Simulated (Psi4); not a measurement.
# CH5BO2 (SMILES COBO) at r2SCAN/6-311G(d,p) (sweep point 6)

What is the vertical singlet–triplet gap of CH5BO2 at r2SCAN/6-311G** (sweep point 6)? 

The results are computed with Psi4 1.11.

**1. The structure to begin with**

The species is CH5BO2 (9 atoms), meant as a singlet with charge 0. As SMILES, `COBO`. The coordinates come from a PBE0-D4/def2-TZVP relaxation. This is one conformer, not always the lowest.

Bond lengths: C1–O2 1.410 Å, O2–B3 1.356 Å, B3–O4 1.356 Å, C1–H5 1.094 Å, C1–H6 1.092 Å, C1–H7 1.092 Å, B3–H8 1.199 Å, O4–H9 0.962 Å. Some angles: C1–O2–B3 121.7°, O2–B3–O4 119.6°, O2–C1–H5 111.5°, O2–C1–H6 109.2°, O2–C1–H7 109.3°, O2–B3–H8 121.8°, O4–B3–H8 118.6°, B3–O4–H9 112.1°, H5–C1–H6 109.1°, H5–C1–H7 109.0°.

**2. The energy at r2SCAN/6-311G(d,p) (sweep point 6)**

The input, ch5bo2.dat:

```
memory 1600 mb

molecule {
  0 1
  C      0.281800     0.801900    -1.057400
  O     -0.113500     0.454800     0.251000
  B     -0.134900    -0.834100     0.671600
  O     -0.524600    -1.118500     1.938500
  H      0.568100    -0.079800    -1.637600
  H      1.131400     1.486400    -1.006200
  H     -0.544800     1.307500    -1.561700
  H      0.183900    -1.738400    -0.047600
  H     -0.758900    -0.326300     2.432200
  symmetry c1
}

set globals {
  basis 6-311G**
  reference rks
  puream true
  scf_type pk
  dft_radial_points 99
  dft_spherical_points 590
}

E = energy('r2scan')
```

Command:

```console
$ psi4 ch5bo2.dat ch5bo2.out -n 1
```

ch5bo2.out:

```text
[...]
  Running in c1 symmetry.
[...]
  Nuclear repulsion =  115.438950461155656
[...]
  Multiplicity = 1
[...]
  Nalpha       = 16
  Nbeta        = 16
[...]
    Number of basis functions: 102
[...]
   @RKS iter   1:  -216.11765268277153   -3.69080e-01   8.83772e-03 DIIS/ADIIS
[...]
   @RKS iter   9:  -216.44128221745967   -5.45556e-08   3.11577e-07 DIIS
[...]
    Orbital Energies [Eh]
    ---------------------
    Doubly Occupied:
       1A    -18.961817     2A    -18.953367     3A    -10.084371
       4A     -6.653284     5A     -1.010479     6A     -0.976877
       7A     -0.667175     8A     -0.525037     9A     -0.485831
      10A     -0.438338    11A     -0.428672    12A     -0.349733
      13A     -0.333217    14A     -0.328570    15A     -0.286452
      16A     -0.267113
[...]
  @RKS Final Energy:  -216.44128221745967
   => Energetics <=
    Nuclear Repulsion Energy =            115.4389504611556561
    One-Electron Energy =                -523.6906887743551806
    Two-Electron Energy =                 220.3408573704241462
    DFT Exchange-Correlation Energy =     -28.5304012746842659
    Empirical Dispersion Energy =           0.0000000000000000
    VV10 Nonlocal Energy =                  0.0000000000000000
    Total Energy =                       -216.4412822174596727
[...]
 Multipole Moments:
 ------------------------------------------------------------------------------------
     Multipole            Electronic (a.u.)      Nuclear  (a.u.)        Total (a.u.)
 ------------------------------------------------------------------------------------
 L = 1.  Multiply by 2.5417464519 to convert [e a0] to [Debye]
 Dipole X            :         -1.0963307            1.1507181            0.0543875
 Dipole Y            :         -1.3542394            1.9946939            0.6404545
 Dipole Z            :          3.7278675           -4.0759431           -0.3480756
 Magnitude           :                                                    0.7309559
[...]
```

Run time: 26 s. Hardware: 1 thread of Intel Xeon 6975P-C (Granite Rapids), shared host; peak memory 0.77 GiB.

**3. The triplet at the same level**

The input, job.inp:

```
memory 1600 mb

molecule geom {
  0 3
  C      0.281800     0.801900    -1.057400
  O     -0.113500     0.454800     0.251000
  B     -0.134900    -0.834100     0.671600
  O     -0.524600    -1.118500     1.938500
  H      0.568100    -0.079800    -1.637600
  H      1.131400     1.486400    -1.006200
  H     -0.544800     1.307500    -1.561700
  H      0.183900    -1.738400    -0.047600
  H     -0.758900    -0.326300     2.432200
  symmetry c1
}

set globals {
  basis 6-311G**
  reference uks
  puream true
  scf_type pk
  dft_radial_points 99
  dft_spherical_points 590
  maxiter 100
}

energy("r2scan")
```

Command:

```console
$ psi4 -i job.inp -o job.out -n 1
```

job.out:

```text
[...]
  Running in c1 symmetry.
[...]
  Nuclear repulsion =  115.438950461155656
[...]
  Multiplicity = 3
[...]
  Nalpha       = 17
  Nbeta        = 15
[...]
    Number of basis functions: 102
[...]
   @UKS iter   1:  -215.86836022063076   -1.19788e-01   7.99334e-03 ADIIS/DIIS
[...]
   @UKS iter  12:  -216.17782053872551   -6.62546e-08   7.94487e-07 DIIS
[...]
   @S^2 Observed:                2.009828004E+00
[...]
    Orbital Energies [Eh]
    ---------------------
    Alpha Occupied:
       1A    -19.045010     2A    -19.002508     3A    -10.123367
       4A     -6.588375     5A     -1.073061     6A     -1.023997
       7A     -0.709964     8A     -0.549028     9A     -0.522987
      10A     -0.490938    11A     -0.475837    12A     -0.391002
      13A     -0.371388    14A     -0.358043    15A     -0.348047
      16A     -0.286594    17A     -0.018343
    Alpha Virtual:
      18A      0.038565    19A      0.046935    20A      0.073844
      21A      0.098468    22A      0.109903    23A      0.157619
      24A      0.198939    25A      0.243718    26A      0.244452
[...]
  @UKS Final Energy:  -216.17782053872551
   => Energetics <=
    Nuclear Repulsion Energy =            115.4389504611556561
    One-Electron Energy =                -522.6307994908905812
    Two-Electron Energy =                 219.4728775503605220
    DFT Exchange-Correlation Energy =     -28.4588490593510848
    Empirical Dispersion Energy =           0.0000000000000000
    VV10 Nonlocal Energy =                  0.0000000000000000
    Total Energy =                       -216.1778205387255127
[...]
 Multipole Moments:
 ------------------------------------------------------------------------------------
     Multipole            Electronic (a.u.)      Nuclear  (a.u.)        Total (a.u.)
 ------------------------------------------------------------------------------------
 L = 1.  Multiply by 2.5417464519 to convert [e a0] to [Debye]
 Dipole X            :         -1.1718664            1.1507181           -0.0211482
 Dipole Y            :         -0.3503583            1.9946939            1.6443356
 Dipole Z            :          3.6875007           -4.0759431           -0.3884424
 Magnitude           :                                                    1.6897261
[...]
```

It took 46 s on 1 thread of Intel Xeon 6975P-C (Granite Rapids), shared host; peak memory 0.78 GiB.

**4. Summary of results**

Level: r2SCAN/6-311G** (sweep point 6).

| quantity | value |
| --- | --- |
| singlet: total energy | -216.44128 Eh |
| singlet: dipole moment | 1.86 D |
| singlet: HOMO energy | -7.27 eV |
| singlet: LUMO energy | 0.68 eV |
| singlet: HOMO–LUMO gap | 7.94 eV |
| triplet: total energy | -216.17782 Eh |
| triplet: dipole moment | 4.29 D |
| triplet: HOMO energy (highest over α and β) | -0.50 eV |
| triplet: ⟨S²⟩ | 2.010 |
| vertical energy of the triplet above the singlet | 7.169 eV |

**Reading.** At this shape the triplet lies 7.17 eV (165 kcal/mol) above the singlet.
